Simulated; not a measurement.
This script for a table of relaxed lattice constants and trends of a series on the fluorite structure: TcN2, TcP2, TcAs2, TcSb2, TcBi2 with the program, Python API holds a mistake.

Script `series_tcn2.py`:
```python
import logging
import sys
import warnings

import dft as az
import matplotlib.pyplot as plt
import numpy as np

logging.basicConfig(stream=sys.stdout, format="%(name)s: %(message)s")
logger = logging.getLogger("run")
logger.setLevel(logging.INFO)


def fluorite(first, second, a):
    return (
        az.Lattice.fcc(a)
        .space_group(225)
        .atom(first, (0, 0, 0))
        .atom(second, (0.25, 0.25, 0.25))
        .primitive()
    )


def compute(name, crystal, relax=True):
    calc = (
        crystal.calculation()
        .functional("pbesol")
        .basis(550)
        .kpoints(spacing=0.33)
        .occupations("fixed")
        .scf(max_iterations=55)
        .stress()
        .band_table()
    )
    if relax:
        calc = calc.relax(force_tolerance=0.02, max_steps=30, cell=True)
    return calc.run(threads=1, pin="off")

def bulk_modulus(name, outcome, step=0.02):
    # B = -V dP/dV from the pressures of two uniformly scaled cells, atoms held at their fractions
    pressure = []
    for factor in (1 - step, 1.0, 1 + step):
        cell = az.Crystal(lattice=az.Lattice.of(outcome.lattice.cell_ang * factor ** (1 / 3)))
        for site in outcome.report["lattice"]["sites"]:
            cell = cell.atom(site["symbol"], site["position_frac"])
        pressure.append(np.trace(compute(name, cell, relax=False).report["stress_gpa"]) / 3)
    slope, bend = (pressure[0] - pressure[2]) / (2 * step), abs(pressure[0] + pressure[2] - 2 * pressure[1])
    # a jump of mesh or basis between the cells shows as a kink: no modulus then
    return float(slope) if bend < 12 * step**2 * abs(slope) + 0.15 and abs(pressure[1]) < 1.5 else float("nan")

def relaxed_twice(name, crystal):
    # the second pass draws mesh and plane waves anew for the relaxed cell
    first = compute(name, crystal)
    again = az.Crystal(lattice=az.Lattice.of(first.lattice.cell_ang))
    for site in first.report["lattice"]["sites"]:
        again = again.atom(site["symbol"], site["position_frac"])
    return compute(name, again)


def volume_per_atom(outcome):
    return abs(np.linalg.det(outcome.lattice.cell_ang)) / len(outcome.lattice.sites)

warnings.simplefilter("ignore", az.DeckWarning)

phases = {}
phases["TcN2"] = fluorite("Tc", "N", 4.89)
phases["TcP2"] = fluorite("Tc", "P", 5.7)
phases["TcAs2"] = fluorite("Tc", "As", 5.97)
phases["TcSb2"] = fluorite("Tc", "Sb", 6.41)
phases["TcBi2"] = fluorite("Tc", "Bi", 6.62)

done = {}
for name, crystal in phases.items():
    try:
        done[name] = relaxed_twice(name, crystal)
    except az.NonConvergedError as error:
        print(name, "did not converge:", str(error)[:120])

rows = [(name, (4 * len(o.lattice.sites) * volume_per_atom(o)) ** (1 / 3), volume_per_atom(o), bulk_modulus(name, o)) for name, o in done.items()]
logger.info("| compound | a (A) | V (A^3/atom) | B (GPa) |")
logger.info("| --- | --- | --- | --- |")
for row in rows:
    logger.info(f"| {row[0]} | {row[1]:.3f} | {row[2]:.3f} | {row[3]:.0f} |")
plt.figure(figsize=(4.5, 3))
plt.bar([row[0] for row in rows], [row[1] for row in rows])
plt.ylabel("a (A)")
plt.tight_layout()
plt.savefig("series.png", dpi=100)
```

Output of `python series_tcn2.py`:
```text
Traceback (most recent call last):
  File "series_tcn2.py", line 75, in <module>
    done[name] = relaxed_twice(name, crystal)
                 ~~~~~~~~~~~~~^^^^^^^^^^^^^^^
  File "series_tcn2.py", line 53, in relaxed_twice
    first = compute(name, crystal)
  File "series_tcn2.py", line 37, in compute
    return calc.run(threads=1, pin="off")
           ~~~~~~~~^^^^^^^^^^^^^^^^^^^^^^
  ...
dft.RefusalError: inconsistent input (scf.occupations.method, magnetization): a σ = 0 step fill (method: fixed, or a smearing width below the step floor) cannot realise an odd electron count (25) without a locked total moment — the per-k integer fill puts the same N_el/2 bands in each spin channel; set magnetization.spin_polarized: true with magnetization.spin_locking.lock_magnetization: hard and an odd magnetization.initial_magnetization (the unpaired electron then fills one channel), or use a smearing method with a finite width, such as fermi_dirac
```
(Library frames cut from the traceback.)

Why does it end like this?

The fault: fixed occupations with an odd electron count and no spin, which leaves one band half filled. Mended:

```diff
--- before
+++ after
@@ -28,5 +28,5 @@
         .basis(550)
+        .scf(max_iterations=55)
         .kpoints(spacing=0.33)
-        .occupations("fixed")
-        .scf(max_iterations=55)
+        .occupations("fermi_dirac", width=0.1)
         .stress()
```

With that change:

```console
$ python series_tcn2.py
run: | compound | a (A) | V (A^3/atom) | B (GPa) |
run: | --- | --- | --- | --- |
run: | TcN2 | 4.814 | 9.297 | 330 |
run: | TcP2 | 5.657 | 15.085 | 181 |
run: | TcAs2 | 5.941 | 17.476 | 149 |
run: | TcSb2 | 6.390 | 21.748 | 124 |
run: | TcBi2 | 6.652 | 24.526 | 100 |
```

What to keep in mind:
- No spin polarisation was allowed.
- For the metals among these phases the mesh is modest: differences between phases can be off by up to 40 meV an atom.
- The bulk modulus is taken at fixed shape and positions, an upper value where these are free.
- Pressure is positive in compression.
- Spin-orbit coupling, which matters for elements this heavy, is left out.
- The cells are built on a prototype by substitution; a member may or may not take this structure in nature.
- Timing: 95 s on 1 thread of Arm Neoverse V2, on a shared host, peak memory 0.51 GiB.

(Lines on the test bed's own set-up are left out of the output.)
